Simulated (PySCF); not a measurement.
# TlBr (SMILES [Br][Tl]): PBE/ANO-RCC-VTZP (sfX2C)

Aim: the vertical ionisation energy of TlBr at PBE/ANO-RCC-VTZP (sfX2C), from 2 runs. 

The calculation is run with PySCF 2.14.0.

## 1. Starting point

TlBr has 2 atoms, charge 0, and is taken as a singlet. SMILES: `[Br][Tl]`. Geometry: the measured bond length.

Bond lengths: Br1–Tl2 2.618 Å.

## 2. A single-point energy at PBE/ANO-RCC-VTZP (sfX2C)

geometry.xyz

```xyz
2
BrTl
Br     0.000000     0.000000     0.000000
Tl     0.000000     0.000000     2.618191
```

input.py

```python
from pyscf import gto, dft

mol = gto.Mole()
mol.atom = 'geometry.xyz'
mol.max_memory = 1860
mol.spin = 0
mol.basis = 'ano-rcc-vtzp'
mol.verbose = 3
mol.build()

myscf = dft.RKS(mol, xc='pbe')
myscf = myscf.x2c()
myscf.conv_tol = 1e-10
myscf.grids.level = 4
myscf.kernel()
if not myscf.converged:
    myscf = myscf.newton().run(myscf.mo_coeff, myscf.mo_occ)

e_tot = myscf.e_tot
print('E(%s) = %.9f' % ('PBE', e_tot))
```

The run is started by

```sh
$ OMP_NUM_THREADS=1 python input.py
```

Standard output:

```text
converged SCF energy = -22859.5684479385
E(PBE) = -22859.568447938
```

Run time: 96 s. Hardware: 1 thread of Arm Neoverse V1, shared host; peak memory 0.79 GiB.

## 3. The doublet cation at the same level

geometry.xyz is that of step 2.

input.py

```python
from pyscf import gto, dft

mol = gto.M(
    atom='geometry.xyz',
    max_memory=1860,
    verbose=3,
    spin=1,
    charge=1,
    basis='ano-rcc-vtzp',
)

mf = dft.UKS(mol, xc='pbe')
mf = mf.sfx2c1e()
mf.grids.level = 4
mf.conv_tol = 1e-10
mf.kernel()
if not mf.converged:
    mf = mf.newton().run(mf.mo_coeff, mf.mo_occ)

energy = mf.e_tot
print('E(%s) = %.9f' % ('PBE', energy))
```

The run is started by

```sh
$ OMP_NUM_THREADS=1 python input.py
```

Standard output:

```text
WARN: HOMO -0.262796235213059 >= LUMO -0.262796235213072

WARN: HOMO -0.420537949363099 >= LUMO -0.420537949280948

converged SCF energy = -22859.2233473664  <S^2> = 0.75287815  2S+1 = 2.0028761
E(PBE) = -22859.223347366
```

Wall time 1.8 min (1 thread of Arm Neoverse V1, shared host); peak memory 0.8 GiB.

## 4. What came out

Level: PBE/ANO-RCC-VTZP (sfX2C).

```
                                          quantity            value
                        singlet TlBr: total energy  -22859.56845 Eh
                       singlet TlBr: dipole moment           4.22 D
                         singlet TlBr: HOMO energy         -6.29 eV
                         singlet TlBr: LUMO energy         -2.47 eV
                       singlet TlBr: HOMO–LUMO gap          3.82 eV
                      doublet cation: total energy  -22859.22335 Eh
doublet cation: HOMO energy (highest over α and β)        -12.79 eV
 doublet cation: LUMO energy (lowest over α and β)        -12.53 eV
                              doublet cation: ⟨S²⟩            0.753
vertical ionisation energy (to the doublet cation)         9.391 eV
```

**Reading.** The vertical ionisation energy comes to 9.39 eV (217 kcal/mol). −ε(HOMO) before ionisation, 6.29 eV, is 3.10 eV below this ionisation energy.
